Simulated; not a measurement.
# YSbPb2O6: one candidate structure

Where does YSbPb2O6 go from the start given, K2NaScF6 type (Fm-3m, No. 225)?

Computed with an electronic-structure code (DFT PBE, scalar-relativistic, plane waves, PAW, unless a step's input says otherwise).

## (1) The starting structure

It takes space group Fm-3m (No. 225, cubic). The conventional cell has a = 8.308 Å, b = 8.308 Å, c = 8.308 Å, α = 90.00°, β = 90.00°, γ = 90.00°. Y (site symmetry m-3m) is surrounded by 6 O at 2.21 Å. Around Sb (site symmetry m-3m) lie 6 O at 1.95 Å. Pb (site symmetry -43m) is surrounded by 12 O at 2.94 Å. Around O (site symmetry 4mm) lie 1 Sb at 1.95 Å and 1 Y at 2.21 Å.

Structure file:

```
CELL_PARAMETERS angstrom
0.00000 4.15400 4.15400
4.15400 0.00000 4.15400
4.15400 4.15400 0.00000
ATOMIC_POSITIONS crystal
Y 0.50000 0.50000 0.50000
Sb 0.00000 0.00000 0.00000
Pb 0.25000 0.25000 0.25000
Pb 0.75000 0.75000 0.75000
O 0.76580 0.23420 0.23420
O 0.23420 0.76580 0.23420
O 0.23420 0.76580 0.76580
O 0.76580 0.23420 0.76580
O 0.23420 0.23420 0.76580
O 0.76580 0.76580 0.23420
```

## (2) Quick check of gap, pressure and forces

input.yaml

```yaml
crystal:
  lattice:
    - [0.0, 4.1539986776, 4.1539986776]
    - [4.1539986776, 0.0, 4.1539986776]
    - [4.1539986776, 4.1539986776, 0.0]
  atoms:
    - { symbol: "Y", position: [0.5, 0.5, 0.5] }
    - { symbol: Sb, position: [0.0, 0.0, 0.0] }
    - { symbol: Pb, position: [0.25, 0.25, 0.25] }
    - { symbol: Pb, position: [0.75, 0.75, 0.75] }
    - { symbol: O, position: [0.7658, 0.2342, 0.2342] }
    - { symbol: O, position: [0.2342, 0.7658, 0.2342] }
    - { symbol: O, position: [0.2342, 0.7658, 0.7658] }
    - { symbol: O, position: [0.7658, 0.2342, 0.7658] }
    - { symbol: O, position: [0.2342, 0.2342, 0.7658] }
    - { symbol: O, position: [0.7658, 0.7658, 0.2342] }
basis:
  ecutwfc: 420
kpoints:
  mp_grid: { grid: [4, 4, 4] }
hamiltonian:
  xc: pbe
scf:
  occupations: { method: gaussian, width: 0.1 }
  lower_state_search: "off"
output:
  forces: true
  stress: true
  eigenvalues: true
```

Started as:

```sh
dft run input.yaml --threads 1 --pin off --max-ram 2560MiB --backend cpu --events-out ev --progress --plain --runs-dir out
```

The program printed, cut to the lines that bear on the results:

```text
[...]
SCF converged after 6 iterations
Free energy (F): -37553.590976 eV
[...]
E sigma→0 (E₀):  -37553.590976 eV
Fermi energy:    10.781300 eV
[...]
--- Forces (eV/Å), atoms counted from 1 ---
  atom   1  Y      0.00000000     0.00000000    -0.00000000
  atom   2  Sb    -0.00000000     0.00000000     0.00000000
  atom   3  Pb    -0.00000000     0.00000000    -0.00000000
  atom   4  Pb    -0.00000000     0.00000000     0.00000000
  atom   5  O      1.13664745     0.00000000     0.00000000
  atom   6  O      0.00000000     1.13664745     0.00000000
  atom   7  O     -1.13664745     0.00000000    -0.00000000
  atom   8  O      0.00000000    -1.13664745    -0.00000000
[...]
--- Stress (GPa, compression-positive) ---
        6.465944       0.000000       0.000000
        0.000000       6.465944      -0.000000
        0.000000      -0.000000       6.465944
  P = ⅓ Tr σ = 6.4659 GPa (64.659 kbar)
--- Band table (eV; the first three rows and the last of 8) ---
[...]
```

Wall time 3.3 s (1 thread of Arm Neoverse V2, shared host); peak memory 0.43 GiB.

From the probe: pressure 6.5 GPa, largest force 1.14 eV/Å, gap on this mesh 2.47 eV. With stress or forces this large, a rough relaxation on a coarse mesh goes ahead of the careful one.

## (3) A loose first relaxation

input.yaml, as its differences from that of step 2:

```diff
@@ -29 +29,6 @@
   eigenvalues: true
+relax:
+  adjacent_minimum: "off"
+  f_tol: 0.04
+  max_steps: 70
+  cell: { stress_tol: 0.4 }
```

Started as:

```sh
dft run input.yaml --threads 1 --pin off --max-ram 2560MiB --backend cpu --events-out ev --progress --plain --runs-dir out
```

The program printed:

```text
Warning: RAYON_NUM_THREADS=1 ignored (pool sized by the plan → 1); use --threads N
Engine: dft, aarch64-unknown-linux-gnu
Pseudopotentials: kind: paw
Pseudopotential: Y, paw, valence charge 11, recommended cutoff 420 eV (normal), Y.paw
Pseudopotential: Sb, paw, valence charge 15, recommended cutoff 420 eV (normal), Sb.paw
Pseudopotential: Pb, paw, valence charge 14, recommended cutoff 420 eV (normal), Pb.paw
Pseudopotential: O, paw, valence charge 6, recommended cutoff 420 eV (normal), O.paw
Functional definition: PBE
  parameter kappa = 0.804
  parameter beta = 0.06672455060314922
  exchange = pbe_x(kappa = kappa, mu = beta*pi^2/3)
  correlation = pbe_c(beta = beta)
Crystal: 10 atoms, lattice volume = 143.360 Å³
Basis set: ecut = 420 eV, 2741 PW (Γ), exchange–correlation on 80×80×80 points (8 copies of the dense FFT grid, shifted against one another)
Bands: 55, of which v1, the nominal top of the filled ones, is band 45 counted from 1 (44 counted from 0)
Symmetry: 48 space group operations
Space group: Fm-3m (ITA 225), of the structure as read, at distance tolerance 5.2e-5 Å
k-points: 8 of 64
Non-local potential: Y, projectors of the file, l = 0: 3, l = 1: 2, l = 2: 2, l = 3: 1
Non-local potential: Sb, projectors of the file, l = 0: 2, l = 1: 2, l = 2: 2, l = 3: 2
Non-local potential: Pb, projectors of the file, l = 0: 2, l = 1: 2, l = 2: 2, l = 3: 2
Non-local potential: O, projectors of the file, l = 0: 2, l = 1: 2, l = 2: 1
PAW form: soft (Blöchl's): semilocal exchange-correlation on the pseudo side does not see the compensation charge
PAW one-centre angular grid: Y, 590 points (default); XC on 64 Gauss nodes
PAW one-centre angular grid: Sb, 590 points (default); XC on 64 Gauss nodes
PAW one-centre angular grid: Pb, 590 points (default); XC on 64 Gauss nodes
PAW one-centre angular grid: O, 110 points (default); XC on 64 Gauss nodes
Initial density: superposition of atomic densities (neutral atoms: chi_scale 0, normalization atom), corrected by the library's trained network
Initial wavefunctions: pseudopotential atomic-orbital guess
Functional: x = pbe(κ = 0.804, μ = 0.2195149727645171), c = pbe(β = 0.06672455060314922)
SCF iter   1: F=—  HF=-37553.589423 eV  |F-HF|=—  |Δ(HF+E_count)|=         —  Δρ=1.37e-3  dr2=2.66e-3  ethr=1.77e-3  ⟨swp⟩=8.4  Hψ=1955  notcnv=0
preconditioner: auto → Resta (q_TF=auto, 2.525 Å⁻¹)  ε∞=3.9  [insulator: Δε(μ)=2.471 eV  Ē_g=17.051 eV  σ=0.100 eV  W_gap=1.00  n_scr=50 (ndim 8)  ℏωp=29.1 eV  f_vac=0.000  D(μ)=0.00/eV (n_scr^D=0)  ε∞_Penn≈3.9]
SCF iter   2: F=—  HF=-37553.591015 eV  |F-HF|=—  |Δ(HF+E_count)|=   1.59e-3  Δρ=6.54e-4  dr2=8.13e-4  ethr=2.96e-6  ⟨swp⟩=2.1  Hψ=800  notcnv=0
SCF iter   3: F=—  HF=-37553.591070 eV  |F-HF|=—  |Δ(HF+E_count)|=   5.46e-5  Δρ=1.69e-4  dr2=5.97e-5  ethr=9.03e-7  ⟨swp⟩=2.0  Hψ=657  notcnv=0
SCF iter   4: F=—  HF=-37553.590976 eV  |F-HF|=—  |Δ(HF+E_count)|=   9.40e-5  Δρ=4.45e-5  dr2=2.49e-6  ethr=6.64e-8  ⟨swp⟩=2.2  Hψ=696  notcnv=0
SCF iter   5: F=—  HF=-37553.590976 eV  |F-HF|=—  |Δ(HF+E_count)|=   2.99e-7  Δρ=7.76e-6  dr2=1.20e-7  ethr=2.76e-9  ⟨swp⟩=2.2  Hψ=688  notcnv=0
SCF iter   6: F=-37553.590976 eV  HF=-37553.590976 eV  |F-HF|=1.07e-9  |Δ(HF+E_count)|=   5.03e-9  Δρ=1.94e-6  dr2=6.33e-9  ethr=1.11e-10  ⟨swp⟩=8.9  Hψ=1930  notcnv=0
SCF 1 converged in 6 iterations: F = -37553.590976 eV  dr2 = 6.33e-9
relax step   1: F+E_penalty+E_count = -37553.59097622 eV  Δ(F+E_penalty+E_count) = +0.000e0 eV  max|allowed force component| = 1.137e0 eV/Å  Δτ_max = 0.0000 Å  P = +6.466 GPa  Ω = 143.360 Å³  (6 SCF iters, dr2 threshold 1.00e-7 eV, accepted)
Crystal: 10 atoms, lattice volume = 149.452 Å³
Basis set: ecut = 420 eV, 2891 PW (Γ), exchange–correlation on 80×80×80 points (8 copies of the dense FFT grid, shifted against one another)
Initial density: handed on by an earlier stage of this run
Initial wavefunctions: those handed on with the density
iter 1 solved again at ethr=9.24e-5 eV; its pass at ethr=3.10e-3 eV (dr2=8.32e-2 eV) is discarded
SCF iter   1: F=—  HF=-37553.768030 eV  |F-HF|=—  |Δ(HF+E_count)|=         —  Δρ=8.13e-3  dr2=8.31e-2  ethr=9.24e-5  ⟨swp⟩=1.0  Hψ=2140  notcnv=0
preconditioner: auto → Resta (q_TF=auto, 2.507 Å⁻¹)  ε∞=3.9  [insulator: Δε(μ)=2.241 eV  Ē_g=16.817 eV  σ=0.100 eV  W_gap=1.00  n_scr=50 (ndim 8)  ℏωp=28.5 eV  f_vac=0.000  D(μ)=0.00/eV (n_scr^D=0)  ε∞_Penn≈3.9]
SCF iter   2: F=—  HF=-37553.751185 eV  |F-HF|=—  |Δ(HF+E_count)|=   1.68e-2  Δρ=2.89e-3  dr2=1.26e-2  ethr=9.24e-5  ⟨swp⟩=2.0  Hψ=564  notcnv=0
SCF iter   3: F=—  HF=-37553.748943 eV  |F-HF|=—  |Δ(HF+E_count)|=   2.24e-3  Δρ=6.88e-4  dr2=8.23e-4  ethr=1.40e-5  ⟨swp⟩=2.0  Hψ=576  notcnv=0
SCF iter   4: F=—  HF=-37553.748728 eV  |F-HF|=—  |Δ(HF+E_count)|=   2.15e-4  Δρ=9.02e-5  dr2=2.17e-5  ethr=9.14e-7  ⟨swp⟩=2.4  Hψ=725  notcnv=0
iter 5 did not close the SCF: its close was put off for the readings that it lacked (scf_convergence_deferred on its scf_iter line)
SCF iter   5: F=-37553.748730 eV  HF=-37553.748730 eV  |F-HF|=1.20e-7  |Δ(HF+E_count)|=   2.35e-6  Δρ=2.14e-5  dr2=5.14e-7  ethr=2.41e-8  ⟨swp⟩=2.0  Hψ=679  notcnv=0
SCF iter   6: F=-37553.748731 eV  HF=-37553.748731 eV  |F-HF|=1.66e-8  |Δ(HF+E_count)|=   2.14e-7  Δρ=4.93e-6  dr2=3.32e-8  ethr=5.71e-10  ⟨swp⟩=4.6  Hψ=1994  notcnv=0
SCF 2 converged in 6 iterations: F = -37553.748731 eV  dr2 = 3.32e-8
relax step   2: F+E_penalty+E_count = -37553.74873052 eV  Δ(F+E_penalty+E_count) = -1.578e-1 eV  max|allowed force component| = 1.553e-1 eV/Å  Δτ_max = 0.0198 Å  P = -0.776 GPa  Ω = 149.452 Å³  energy of the carried Pulay correction = -1.935e-2 eV  (6 SCF iters, dr2 threshold 1.00e-6 eV, accepted)
Crystal: 10 atoms, lattice volume = 148.413 Å³
iter 1 solved again at ethr=2.87e-6 eV; its pass at ethr=3.10e-3 eV (dr2=2.58e-3 eV) is discarded
SCF iter   1: F=—  HF=-37553.757800 eV  |F-HF|=—  |Δ(HF+E_count)|=         —  Δρ=9.35e-4  dr2=2.79e-3  ethr=2.87e-6  ⟨swp⟩=2.9  Hψ=2053  notcnv=0
preconditioner: auto → Resta (q_TF=auto, 2.510 Å⁻¹)  ε∞=3.9  [insulator: Δε(μ)=2.372 eV  Ē_g=16.873 eV  σ=0.100 eV  W_gap=1.00  n_scr=50 (ndim 8)  ℏωp=28.6 eV  f_vac=0.000  D(μ)=0.00/eV (n_scr^D=0)  ε∞_Penn≈3.9]
SCF iter   2: F=—  HF=-37553.757133 eV  |F-HF|=—  |Δ(HF+E_count)|=   6.67e-4  Δρ=4.70e-4  dr2=7.65e-4  ethr=2.87e-6  ⟨swp⟩=2.0  Hψ=499  notcnv=0
SCF iter   3: F=—  HF=-37553.756799 eV  |F-HF|=—  |Δ(HF+E_count)|=   3.34e-4  Δρ=7.39e-5  dr2=1.22e-5  ethr=8.50e-7  ⟨swp⟩=2.0  Hψ=576  notcnv=0
iter 4 did not close the SCF: its close was put off for the readings that it lacked (scf_convergence_deferred on its scf_iter line)
SCF iter   4: F=-37553.756797 eV  HF=-37553.756798 eV  |F-HF|=4.10e-7  |Δ(HF+E_count)|=   1.58e-6  Δρ=1.75e-5  dr2=6.93e-7  ethr=1.35e-8  ⟨swp⟩=2.1  Hψ=721  notcnv=0
iter 5 did not close the SCF: its close was put off for the readings that it lacked (scf_convergence_deferred on its scf_iter line)
SCF iter   5: F=-37553.756798 eV  HF=-37553.756798 eV  |F-HF|=2.36e-8  |Δ(HF+E_count)|=   8.33e-8  Δρ=6.90e-6  dr2=4.60e-8  ethr=7.70e-10  ⟨swp⟩=2.0  Hψ=733  notcnv=0
SCF iter   6: F=-37553.756798 eV  HF=-37553.756798 eV  |F-HF|=7.86e-10  |Δ(HF+E_count)|=   3.73e-9  Δρ=1.33e-6  dr2=2.70e-9  ethr=5.11e-11  ⟨swp⟩=2.8  Hψ=1393  notcnv=0
SCF 3 converged in 6 iterations: F = -37553.756798 eV  dr2 = 2.70e-9
relax step   3: F+E_penalty+E_count = -37553.75679773 eV  Δ(F+E_penalty+E_count) = -8.067e-3 eV  max|allowed force component| = 1.824e-2 eV/Å  Δτ_max = 0.0059 Å  P = +0.063 GPa  Ω = 148.413 Å³  energy of the carried Pulay correction = -1.611e-2 eV  (6 SCF iters, dr2 threshold 1.00e-6 eV, accepted)
Initial wavefunctions: pseudopotential atomic-orbital guess (no wavefunctions were taken with the density)
iter 1 solved again at ethr=4.78e-8 eV; its pass at ethr=3.10e-3 eV (dr2=4.30e-5 eV) is discarded
SCF iter   1: F=—  HF=-37553.775681 eV  |F-HF|=—  |Δ(HF+E_count)|=         —  Δρ=3.29e-4  dr2=2.07e-5  ethr=4.78e-8  ⟨swp⟩=3.1  Hψ=3085  notcnv=0
preconditioner: auto → Resta (q_TF=auto, 2.510 Å⁻¹)  ε∞=3.9  [insulator: Δε(μ)=2.369 eV  Ē_g=16.880 eV  σ=0.100 eV  W_gap=1.00  n_scr=50 (ndim 8)  ℏωp=28.6 eV  f_vac=0.000  D(μ)=0.00/eV (n_scr^D=0)  ε∞_Penn≈3.9]
SCF iter   2: F=—  HF=-37553.775877 eV  |F-HF|=—  |Δ(HF+E_count)|=   1.96e-4  Δρ=1.57e-4  dr2=3.62e-6  ethr=2.29e-8  ⟨swp⟩=2.0  Hψ=627  notcnv=0
SCF iter   3: F=—  HF=-37553.775989 eV  |F-HF|=—  |Δ(HF+E_count)|=   1.12e-4  Δρ=2.97e-5  dr2=1.96e-7  ethr=4.02e-9  ⟨swp⟩=2.0  Hψ=728  notcnv=0
iter 4 did not close the SCF: its close was put off for the readings that it lacked (scf_convergence_deferred on its scf_iter line)
SCF iter   4: F=-37553.775992 eV  HF=-37553.775992 eV  |F-HF|=4.18e-9  |Δ(HF+E_count)|=   2.91e-6  Δρ=9.48e-7  dr2=3.07e-10  ethr=2.18e-10  ⟨swp⟩=2.0  Hψ=728  notcnv=0
iter 5 did not close the SCF: its close was put off for the readings that it lacked (scf_convergence_deferred on its scf_iter line)
SCF iter   5: F=-37553.775992 eV  HF=-37553.775992 eV  |F-HF|=6.55e-11  |Δ(HF+E_count)|=   4.15e-9  Δρ=2.04e-7  dr2=4.61e-11  ethr=1.00e-12  ⟨swp⟩=2.6  Hψ=764  notcnv=0
SCF iter   6: F=-37553.775992 eV  HF=-37553.775992 eV  |F-HF|=0.00e0  |Δ(HF+E_count)|=  1.16e-10  Δρ=4.17e-8  dr2=1.61e-12  ethr=1.00e-12  ⟨swp⟩=2.0  Hψ=1066  notcnv=0
SCF 4 converged in 6 iterations: F = -37553.775992 eV  dr2 = 1.61e-12
relax step   4: F+E_penalty+E_count = -37553.77599217 eV  Δ(F+E_penalty+E_count) = -1.919e-2 eV  max|allowed force component| = 1.855e-2 eV/Å  Δτ_max = 0.0000 Å  P = +0.273 GPa  Ω = 148.413 Å³  stress off target by 2.73e-1 GPa  SCF on the basis re-selected at this cell (its energy is not comparable with the rows above)  (6 SCF iters)
basis re-selected at this cell: Δ(F+E_penalty+E_count) = -1.919e-2 eV, ΔP = +0.211 GPa vs the last step (what re-selecting the basis moved, of the pressure what is left beyond the Pulay correction that the steps carried, after the strain that the cell walked since its last selection, with what the two solves' SCF thresholds leave and, on support functions, any second-order correction that the steps lacked; it is no measure of the basis error at this ecutwfc). This SCF's stress stands 2.73e-1 GPa from its target on what of the cell is left free (relax.cell.stress_tol is 4.00e-1 GPa) and its largest allowed force component is 1.86e-2 eV/Å (relax.f_tol is 4.00e-2 eV/Å): within both
SCF converged after 6 iterations
Free energy (F): -37553.775992 eV
Harris-Foulkes:  -37553.775992 eV  (|F-HF|=0.00e0)
Internal energy: -37553.775992 eV  (E = F + TS)
E sigma→0 (E₀):  -37553.775992 eV
Fermi energy:    10.229820 eV
--- Per-component energies (eV) ---
  E_band       = -281.516598
  E_kinetic    = 2137.209666
  E_local      = -5918.240745  (includes V_loc(G=0)·N_el)
  E_nonlocal   = 1409.664194
  E_hartree    = 2326.417125
  E_xc         = -1199.187247
  E_vxc        = -1128.997351  (∫ρ·V_xc dr)
  E_paw        = -29161.939856  (= ΣΔE_a)
  E_vpaw       = -1434.001226  (= ΣTr[D̂ρ^β])
  E_aug_tail   = 0.014570  (compensation charges beyond the density's cutoff)
  E_ewald      = -7147.713699
  E_smearing   = -0.000000  (= −TS)
  E_closure    = 0.000000  (closes the sum)
  Σ components = -37553.775992   (vs F -37553.775992, Δ=0.00e0)
--- Forces (eV/Å), atoms counted from 1 ---
  atom   1  Y      0.00000000    -0.00000000    -0.00000000
  atom   2  Sb     0.00000000    -0.00000000    -0.00000000
  atom   3  Pb    -0.00000000    -0.00000000    -0.00000000
  atom   4  Pb     0.00000000     0.00000000     0.00000000
  atom   5  O     -0.01855275    -0.00000000    -0.00000000
  atom   6  O      0.00000000    -0.01855275    -0.00000000
  atom   7  O      0.01855275     0.00000000     0.00000000
  atom   8  O     -0.00000000     0.01855275     0.00000000
  atom   9  O     -0.00000000    -0.00000000    -0.01855275
  atom  10  O      0.00000000     0.00000000     0.01855275
  max |Σ_I F_I| component: 1.68e-17 eV/Å
--- Stress (GPa, compression-positive) ---
        0.273439       0.000000       0.000000
        0.000000       0.273439       0.000000
        0.000000       0.000000       0.273439
  P = ⅓ Tr σ = 0.2734 GPa (2.734 kbar)
--- Band table (eV; the first three rows and the last of 8) ---
  k-point 0: bands = ["-30.4342", "-19.0741", "-19.0741", "-18.8731", "-18.8731", "-18.8731", "-11.0248", "-11.0248", "-11.0248", "-8.9043", "-7.1941", "-7.1941", "-7.1941", "-7.0563", "-7.0563", "-6.7659", "-6.7659", "-6.7659", "-6.7409", "-6.7409", "-6.4276", "-6.4276", "-6.4276", "-6.4202", "-6.4202", "1.1848", "2.9410", "3.0712", "5.0783", "5.0783", "5.0783", "5.1805", "5.1805", "5.1805", "6.8819", "6.8819", "7.8398", "7.8398", "7.8398", "8.0582", "8.0582", "8.0582", "9.0252", "9.0252", "9.0252", "13.5921", "14.4775", "14.4775", "14.4775", "15.1456", "15.1456", "15.1456", "15.7656", "15.7656", "15.7656"]
  k-point 1: bands = ["-30.4341", "-19.0742", "-19.0742", "-18.8731", "-18.8731", "-18.8731", "-11.0734", "-11.0064", "-11.0064", "-8.6379", "-7.4200", "-7.4200", "-7.3434", "-6.9029", "-6.9029", "-6.7719", "-6.7719", "-6.7677", "-6.7522", "-6.7522", "-6.6117", "-6.6117", "-6.5764", "-6.1528", "-6.1528", "1.5443", "2.5202", "2.6464", "4.8083", "4.8083", "5.0000", "5.5241", "5.5241", "6.4400", "7.0138", "7.0138", "7.7449", "7.7449", "7.9890", "8.1329", "8.1329", "8.1734", "8.8105", "8.8105", "8.8856", "13.3301", "13.5030", "14.3146", "14.3146", "14.3433", "14.5550", "14.5550", "15.7890", "15.8310", "15.8310"]
  k-point 2: bands = ["-30.4341", "-19.0744", "-19.0744", "-18.8731", "-18.8731", "-18.8731", "-11.1166", "-10.9876", "-10.9876", "-8.2351", "-7.6484", "-7.5530", "-7.5530", "-6.8283", "-6.8283", "-6.7789", "-6.7789", "-6.7784", "-6.7784", "-6.7473", "-6.7302", "-6.6641", "-6.6641", "-6.0151", "-6.0151", "1.9129", "2.1903", "2.4836", "4.5914", "4.5914", "4.6905", "6.2665", "6.2665", "6.4674", "6.4674", "7.9770", "7.9770", "7.9995", "8.1202", "8.1393", "8.1393", "8.3736", "8.5646", "8.5646", "8.6613", "12.1920", "12.3165", "14.1719", "14.1719", "14.2021", "14.2021", "14.6827", "15.7745", "15.8074", "15.8074"]
  k-point 7: bands = ["-30.4341", "-19.0742", "-19.0741", "-18.8731", "-18.8731", "-18.8730", "-11.0326", "-11.0326", "-11.0301", "-8.6157", "-7.5109", "-7.0638", "-7.0223", "-7.0223", "-6.7932", "-6.7932", "-6.7788", "-6.7788", "-6.7741", "-6.7740", "-6.7393", "-6.6445", "-6.6445", "-6.4671", "-6.2315", "1.7095", "2.0299", "2.0299", "4.6555", "5.5636", "5.5636", "6.7599", "6.8019", "6.8019", "7.1724", "7.2048", "7.3217", "7.4727", "7.7754", "7.8319", "7.8319", "8.4161", "8.4161", "8.6487", "8.6487", "12.2853", "12.5525", "13.6603", "13.6706", "13.6706", "13.7947", "13.8951", "15.9835", "15.9835", "16.5033"]
--- Relaxed structure (3 steps of the walk, 3 accepted, 1 SCFs on fresh bases) ---
  F+E_penalty+E_count = -37553.77599217 eV   max|allowed force component| = 1.855e-2 eV/Å   (the final SCF, on the basis selected at the relaxed cell)
  cell:  # Å, volume = 148.4126 Å³
    - [-5.573063160979551e-34, 4.202233897546208, 4.202233897546208]
    - [4.202233897546208, -5.366063672143168e-34, 4.202233897546208]
    - [4.202233897546208, 4.202233897546208, 3.98075940069968e-35]
  atoms:
    - { symbol: Y, position: [0.49999999999999994, 0.49999999999999994, 0.49999999999999994] }
    - { symbol: Sb, position: [-3.1320246055887285e-20, -3.2364254257749683e-19, 1.5660123027943438e-19] }
    - { symbol: Pb, position: [0.24999999999999997, 0.24999999999999997, 0.24999999999999997] }
    - { symbol: Pb, position: [0.7499999999999999, 0.7499999999999999, 0.7499999999999999] }
    - { symbol: O, position: [0.762698450011043, 0.23730154998895686, 0.23730154998895686] }
    - { symbol: O, position: [0.23730154998895686, 0.762698450011043, 0.23730154998895686] }
    - { symbol: O, position: [0.2373015499889567, 0.7626984500110432, 0.7626984500110432] }
    - { symbol: O, position: [0.7626984500110432, 0.2373015499889567, 0.7626984500110432] }
    - { symbol: O, position: [0.23730154998895683, 0.23730154998895683, 0.7626984500110431] }
    - { symbol: O, position: [0.7626984500110432, 0.7626984500110432, 0.2373015499889567] }
```

Run time: 16 s. Hardware: 1 thread of Arm Neoverse V2, shared host; peak memory 0.45 GiB.

The steps of the relaxation:

```csv
step,E - E(step 1) (eV/cell),largest force component (eV/Å),pressure (GPa),volume (Å³)
1,0.0000,1.1366,6.47,143.36
2,-0.1578,0.1553,-0.78,149.45
3,-0.1658,0.0182,0.06,148.41
4,-0.1850,0.0186,0.27,148.41
```

Step 1 is the start. Step 4 repeats the geometry before it on a plane-wave basis chosen anew for that cell, so its energy need not be comparable with the rows above.

Lengths and angles in the start's conventional setting:

|  | before | after | change |
| --- | --- | --- | --- |
| a (Å) | 8.308 | 8.404 | +1.2 % |
| b (Å) | 8.308 | 8.404 | +1.2 % |
| c (Å) | 8.308 | 8.404 | +1.2 % |
| volume (Å³/atom) | 14.34 | 14.84 | +3.5 % |
| shortest distance (Å) | 1.946 | 1.994 | +2.5 % |
| space group (0.01 Å) | Fm-3m | Fm-3m | same |

Forces and stress were held to the start's 48 operations: a distortion of lower symmetry was not tested.

[end of part 1 of 3]
